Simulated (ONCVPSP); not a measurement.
# Md, ONCV: a sweep of the radius of the f waves, part 2 of 3

One potential is built and tested. Then the radius of the f waves is changed, to learn what it costs or gains.

ONCVPSP 4.0.1; first potential revPBE, scalar-relativistic. Step numbers count through all parts.

### 6 Now with radius of the f waves (bohr) = 1.24

Contents of Md.dat:

```
# ATOM AND REFERENCE CONFIGURATION
# atsym  z   nc   nv     iexc    psfile
  Md 101.00   13    5  -102130      upf
#
#   n    l    f
    1    0    2.00
    2    0    2.00
    2    1    6.00
    3    0    2.00
    3    1    6.00
    3    2   10.00
    4    0    2.00
    4    1    6.00
    4    2   10.00
    4    3   14.00
    5    0    2.00
    5    1    6.00
    5    2   10.00
    5    3   13.00
    6    0    2.00
    6    1    6.00
    7    0    1.00
    7    1    1.00
#
# PSEUDOPOTENTIAL AND OPTIMIZATION
# lmax
    3
#
#   l,   rc,      ep,       ncon, nbas, qcut
    0    2.15    0.00    4    7    4.60
    1    2.25    0.00    5    9    6.90
    2    2.40    0.08    4    7    4.60
    3    1.24    0.00    5    9   15.80
#
# LOCAL POTENTIAL
# lloc, lpopt,  rc(5),   dvloc0
    3    5    1.24    0.00
#
# VANDERBILT-KLEINMAN-BYLANDER PROJECTORs
# l, nproj, debl
    0    2    1.70
    1    3    3.50
    2    2    0.40
    3    0    0.30
#
# MODEL CORE CHARGE
# icmod, fcfact, rcfact
    3    1.75    1.00
#
# LOG DERIVATIVE ANALYSIS
# epsh1, epsh2, depsh
   -4.00    5.00    0.02
#
# OUTPUT GRID
# rlmax, drl
    6.00    0.01
#
# TEST CONFIGURATIONS
# ncnf
    4
# nvcnf
#   n    l    f
    5
    5    3   13.00
    6    0    2.00
    6    1    6.00
    7    0    2.00
    7    1    0.00
#
    5
    5    3   13.00
    6    0    2.00
    6    1    6.00
    7    0    1.00
    7    1    0.00
#
    5
    5    3   13.00
    6    0    2.00
    6    1    6.00
    7    0    0.00
    7    1    0.00
#
    6
    5    3   13.00
    6    0    2.00
    6    1    6.00
    7    0    1.50
    7    1    0.00
    6    2    0.50
#
```

The run is started by

```
oncvpsp.x < Md.dat > Md.out
```

Output in Md.out (without the consistency checks and plot data):

```text
ONCVPSP  (Optimized Norm-Conservinng Vanderbilt PSeudopotential)
scalar-relativistic version 4.0.1

[... all-electron levels as in step 2 ...]

Begin loop to  construct optimized pseudo wave functions
and semi-local pseudopoentials for all angular momenta

Calculating optimized projector #   1

 for l=   0

    Fraction of norm inside rc  0.977456
    Optimizing pswf for qcut=   4.59 a_B^-1,  ecut=  10.54 Ha
    Residual kinetic energy error=  1.39D-04 Ha

    Energy error per electron        Cutoff
         Ha          eV             Ha
         0.01000     0.27211        3.59
         0.00100     0.02721        8.10
         0.00010     0.00272       12.49
         0.00001     0.00027       27.23

Calculating optimized projector #   2

 for l=   0

    Fraction of norm inside rc  0.086709
    Optimizing pswf for qcut=   4.59 a_B^-1,  ecut=  10.54 Ha
    Residual kinetic energy error=  2.60D-04 Ha

    Energy error per electron        Cutoff
         Ha          eV             Ha
         0.01000     0.27211        2.99
         0.00100     0.02721        8.44
         0.00010     0.00272       16.27
         0.00001     0.00027       33.86

   Wellstate for l =  1  n =  9
     eigenvalue =   3.4405
     asymptotic potential =   3.9405
     half-point radius =  3.9358

Calculating optimized projector #   1

 for l=   1

    Fraction of norm inside rc  0.887820
    Optimizing pswf for qcut=   6.89 a_B^-1,  ecut=  23.76 Ha
    Residual kinetic energy error=  1.08D-06 Ha

    Energy error per electron        Cutoff
         Ha          eV             Ha
         0.01000     0.27211       10.72
         0.00100     0.02721       15.64
         0.00010     0.00272       18.85
         0.00001     0.00027       21.51

Calculating optimized projector #   2

 for l=   1

    Fraction of norm inside rc  0.021697
    Optimizing pswf for qcut=   6.89 a_B^-1,  ecut=  23.76 Ha
    Residual kinetic energy error=  1.14D-07 Ha

    Energy error per electron        Cutoff
         Ha          eV             Ha
         0.01000     0.27211        3.11
         0.00100     0.02721        9.88
         0.00010     0.00272       15.51
         0.00001     0.00027       18.94

Calculating optimized projector #   3

 for l=   1

    Fraction of norm inside rc  0.144227
    Optimizing pswf for qcut=   6.89 a_B^-1,  ecut=  23.76 Ha
    Residual kinetic energy error=  3.01D-05 Ha

    Energy error per electron        Cutoff
         Ha          eV             Ha
         0.01000     0.27211       13.83
         0.00100     0.02721       18.98
         0.00010     0.00272       22.33
         0.00001     0.00027       30.39

WARNING wellstate: moderately localized bound state found for n= 6 l=  2
WARNING scattering state with energy  0.05000000
WARNING will be used for the first projector

   Wellstate for l =  2  n =  7
     eigenvalue =   0.0500
     asymptotic potential =   0.5500
     half-point radius = 22.1630

   Wellstate for l =  2  n =  7
     eigenvalue =   0.4500
     asymptotic potential =   0.9500
     half-point radius =  5.7566

Calculating optimized projector #   1

 for l=   2

    Fraction of norm inside rc  0.079007
    Optimizing pswf for qcut=   4.59 a_B^-1,  ecut=  10.55 Ha
    Residual kinetic energy error=  4.18D-07 Ha

    Energy error per electron        Cutoff
         Ha          eV             Ha
         0.01000     0.27211        3.30
         0.00100     0.02721        5.43
         0.00010     0.00272        7.22
         0.00001     0.00027        8.69

Calculating optimized projector #   2

 for l=   2

    Fraction of norm inside rc  0.217674
    Optimizing pswf for qcut=   4.59 a_B^-1,  ecut=  10.55 Ha
    Residual kinetic energy error=  3.60D-06 Ha

    Energy error per electron        Cutoff
         Ha          eV             Ha
         0.01000     0.27211        4.94
         0.00100     0.02721        6.77
         0.00010     0.00272        8.34
         0.00001     0.00027        9.68

Calculating optimized projector #   1

 for l=   3

    Fraction of norm inside rc  0.709762
    Optimizing pswf for qcut=  15.79 a_B^-1,  ecut= 124.64 Ha
    Residual kinetic energy error=  8.91D-08 Ha

    Energy error per electron        Cutoff
         Ha          eV             Ha
         0.01000     0.27211       70.41
         0.00100     0.02721       85.00
         0.00010     0.00272       96.94
         0.00001     0.00027      106.74

Construct Vanderbilt / Kleinmman-Bylander projectors

B matrix Hermiticity error, ll=   0
   1   2    2.6501E-04

  Orthonormal projector coefficients  2.2585E+01  1.7743E+00

B matrix Hermiticity error, ll=   1
   1   2    5.0633E-05
   1   3    5.0388E-04
   2   3   -9.7933E-05

  Orthonormal projector coefficients  2.1143E+01  2.8452E+00  2.9982E-01

B matrix Hermiticity error, ll=   2
   1   2   -1.1697E-05

  Orthonormal projector coefficients  8.6532E+00  4.0055E-01

Model core correction analysis
  based on d2Exc/dn_idn_j

d2excae - all-electron derivatives

   -1.543729D-02   -1.434450D-02   -1.030423D-02   -1.817112D-03
   -4.137968D-04
   -1.434437D-02   -2.164327D-02   -1.667370D-02   -1.191512D-03
   -4.851595D-04
   -1.030406D-02   -1.667363D-02   -2.001139D-02   -3.882230D-03
   -5.282756D-04
   -1.816787D-03   -1.190986D-03   -3.880555D-03   -3.016307D-02
   -1.740242D-02
   -4.134910D-04   -4.851179D-04   -5.275476D-04   -1.737316D-02
   -2.870130D-02

d2excps - pseudofunction derivatives with no core correction

   -2.572942D-02   -2.206742D-02   -1.312101D-02   -2.300294D-03
   -5.430328D-04
   -2.206685D-02   -2.616131D-02   -1.561541D-02   -1.766939D-03
   -4.573315D-04
   -1.312089D-02   -1.561519D-02   -2.015619D-02   -3.878508D-03
   -5.398093D-04
   -2.299979D-03   -1.765618D-03   -3.876827D-03   -3.022592D-02
   -1.740326D-02
   -5.427301D-04   -4.572841D-04   -5.390820D-04   -1.737400D-02
   -2.870214D-02

rms 2nd derivative error    3.255263E-03

rmatch, rhocmatch    0.8761   23.2468

Teter function model core charge with specified parameters

d2excps - pseudofunction derivatives with core correction

   -2.401880D-02   -2.069555D-02   -1.296703D-02   -2.188206D-03
   -5.350130D-04
   -2.069558D-02   -2.098879D-02   -1.549044D-02   -1.321978D-03
   -4.507372D-04
   -1.296690D-02   -1.549029D-02   -2.018470D-02   -3.865221D-03
   -5.406914D-04
   -2.187887D-03   -1.321449D-03   -3.863539D-03   -3.018784D-02
   -1.740259D-02
   -5.347098D-04   -4.506924D-04   -5.399641D-04   -1.737334D-02
   -2.870217D-02

rms 2nd derivative error    2.623729E-03

Pseudoatom total energy -183.066775

Diagnostic tests using Vanderbilt-Kleinman-Bylander pseudopotentials
  1 or more projectors used as specified by nproj input data

   l    rcore       rmatch      e in        delta e   norm test  slope test

   0   2.1620452   2.2276896  -2.3535834   0.0000019   1.0002226   1.0002080
   0   2.1620452   2.2276896  -0.1909267   0.0000013   1.0000262   1.0000208

   1   2.2545021   2.3229536  -1.0021662   0.0000005   1.0001263   1.0001310
   1   2.2545021   2.3229536  -0.0595422   0.0000008   1.0000331   1.0000252
   1   2.2545021   2.3229536   3.4404578   0.0000426   1.0003415   1.0003415

   2   2.4078444   2.4809518   0.0500000  -0.0000311   1.0002723   1.0002723
   2   2.4078444   2.4809518   0.4500000   0.0000065   1.0001005   1.0001005

   3   1.2469543   1.2848146  -0.2711583   0.0000097   1.0000052   0.9999902

 Testing for bound ghosts
   n   l    E NL Schr. Eq   E Basis Diag.   E Cutoff

       0                      -11.567014     40.94  WARNING - GHOST(-)
   1   0       -2.353581       -2.353172     40.94
   2   0       -0.190925       -0.169064     40.94

       1                       -1.800526     98.64  WARNING - GHOST(-)
   2   1       -1.002166       -1.002157     98.64
   3   1       -0.059541        0.020621     98.64

   3   2       -0.058001       -0.045033     44.45

 Testing for highly-localized positive-energy ghosts
       l    <radius>/rc     E Basis Diag.   E Cutoff

       2        0.229988        0.090922     44.45  WARNING - GHOST(+)

Test configuration 0

   n   l     f        eae           eps        diff
   1   0  2.0000-5391.04613671
   2   0  2.0000-1046.00177167
   2   1  6.0000 -834.05943681
   3   0  2.0000 -271.65806920
   3   1  6.0000 -214.14198807
   3   2 10.0000 -171.89046426
   4   0  2.0000  -72.80490882
   4   1  6.0000  -54.12776304
   4   2 10.0000  -38.02414052
   4   3 14.0000  -21.84305409
   5   0  2.0000  -16.80264953
   5   1  6.0000  -10.80886766
   5   2 10.0000   -5.27264049
   5   3 13.0000   -0.27115831   -0.27114862    9.69D-06
   6   0  2.0000   -2.35358338   -2.35358148    1.90D-06
   6   1  6.0000   -1.00216618   -1.00216567    5.09D-07
   7   0  1.0000   -0.19092674   -0.19092543    1.31D-06
   7   1  1.0000   -0.05954219   -0.05954135    8.41D-07

    Total energies and differences
      AE_ref= -3.56545782D+04  AE_tst= -3.56545782D+04  dif=  0.00D+00
      PS_ref= -1.83066775D+02  PS_tst= -1.83066775D+02  dif=  1.11D-12
      PSP excitation error= -1.11D-12

Test configuration 1

   n   l     f        eae           eps        diff
   1   0  2.0000-5390.97214720
   2   0  2.0000-1045.92837826
   2   1  6.0000 -833.98605865
   3   0  2.0000 -271.58515117
   3   1  6.0000 -214.06907634
   3   2 10.0000 -171.81754041
   4   0  2.0000  -72.73186524
   4   1  6.0000  -54.05470563
   4   2 10.0000  -37.95108801
   4   3 14.0000  -21.77005786
   5   0  2.0000  -16.72947024
   5   1  6.0000  -10.73554180
   5   2 10.0000   -5.19906219
   5   3 13.0000   -0.19702401   -0.19674186    2.82D-04
   6   0  2.0000   -2.27794650   -2.27808274   -1.36D-04
   6   1  6.0000   -0.92718861   -0.92752787   -3.39D-04
   7   0  2.0000   -0.14735633   -0.14736160   -5.28D-06

    Total energies and differences
      AE_ref= -3.56545782D+04  AE_tst= -3.56547033D+04  dif= -1.25D-01
      PS_ref= -1.83066775D+02  PS_tst= -1.83191943D+02  dif= -1.25D-01
      PSP excitation error=  1.07D-04

Test configuration 2

   n   l     f        eae           eps        diff
   1   0  2.0000-5391.22584007
   2   0  2.0000-1046.18119519
   2   1  6.0000 -834.23887702
   3   0  2.0000 -271.83721845
   3   1  6.0000 -214.32113554
   3   2 10.0000 -172.06961588
   4   0  2.0000  -72.98403460
   4   1  6.0000  -54.30689096
   4   2 10.0000  -38.20326448
   4   3 14.0000  -22.02215642
   5   0  2.0000  -16.98173377
   5   1  6.0000  -10.98799686
   5   2 10.0000   -5.45184048
   5   3 13.0000   -0.45037554   -0.45030825    6.73D-05
   6   0  2.0000   -2.53289800   -2.53278048    1.18D-04
   6   1  6.0000   -1.18149539   -1.18159748   -1.02D-04
   7   0  1.0000   -0.35019471   -0.35018106    1.36D-05

    Total energies and differences
      AE_ref= -3.56545782D+04  AE_tst= -3.56544572D+04  dif=  1.21D-01
      PS_ref= -1.83066775D+02  PS_tst= -1.82945655D+02  dif=  1.21D-01
      PSP excitation error= -8.15D-05

Test configuration 3

   n   l     f        eae           eps        diff
   1   0  2.0000-5391.52092044
   2   0  2.0000-1046.47482474
   2   1  6.0000 -834.53250299
   3   0  2.0000 -272.12964163
   3   1  6.0000 -214.61354437
   3   2 10.0000 -172.36205059
   4   0  2.0000  -73.27661391
   4   1  6.0000  -54.59949127
   4   2 10.0000  -38.49584829
   4   3 14.0000  -22.31461676
   5   0  2.0000  -17.27442182
   5   1  6.0000  -11.28095937
   5   2 10.0000   -5.74524732
   5   3 13.0000   -0.74403787   -0.74440891   -3.71D-04
   6   0  2.0000   -2.82884075   -2.82849256    3.48D-04
   6   1  6.0000   -1.47467879   -1.47435685    3.22D-04

    Total energies and differences
      AE_ref= -3.56545782D+04  AE_tst= -3.56539927D+04  dif=  5.86D-01
      PS_ref= -1.83066775D+02  PS_tst= -1.82480832D+02  dif=  5.86D-01
      PSP excitation error= -3.85D-04

Test configuration 4

   n   l     f        eae           eps        diff
   1   0  2.0000-5390.98116671
   2   0  2.0000-1045.93677714
   2   1  6.0000 -833.99444995
   3   0  2.0000 -271.59356297
   3   1  6.0000 -214.07748976
   3   2 10.0000 -171.82591450
   4   0  2.0000  -72.74027833
   4   1  6.0000  -54.06310464
   4   2 10.0000  -37.95946988
   4   3 14.0000  -21.77845019
   5   0  2.0000  -16.73774444
   5   1  6.0000  -10.74374699
   5   2 10.0000   -5.20707876
   5   3 13.0000   -0.20478555   -0.20474203    4.35D-05
   6   0  2.0000   -2.28530156   -2.28590304   -6.01D-04
   6   1  6.0000   -0.93518258   -0.93522222   -3.96D-05
   7   0  1.5000   -0.15418098   -0.15420423   -2.32D-05
   6   2  0.5000   -0.01905472   -0.01904579    8.92D-06

    Total energies and differences
      AE_ref= -3.56545782D+04  AE_tst= -3.56546358D+04  dif= -5.76D-02
      PS_ref= -1.83066775D+02  PS_tst= -1.83124404D+02  dif= -5.76D-02
      PSP excitation error=  2.48D-05
```

Run time: 6.5 s. Hardware: 1 thread, shared host.

The projector energies used in the d channel were 0.050, 0.450 Ha; the program set a typed value aside.

Energies count from the reference configuration 5f13 6s2 6p6 7s1 7p1; the error is all-electron less pseudo.

```tsv
valence configuration	charge	ΔE all-electron (eV)	error AE − PS (meV)
5f13 6s2 6p6 7s2 7p0	0	-3.403	+2.9
5f13 6s2 6p6 7s1 7p0	+1	3.294	-2.2
5f13 6s2 6p6 7s0 7p0	+2	15.934	-10
5f13 6s2 6p6 6d0.5 7s1.5 7p0	0	-1.567	+0.7
```

With this change the loose cutoff goes from 96 Ha to 85 Ha, the largest test error stays at -10 meV and a bound ghost remains (s, p).

[end of part 2 of 3]
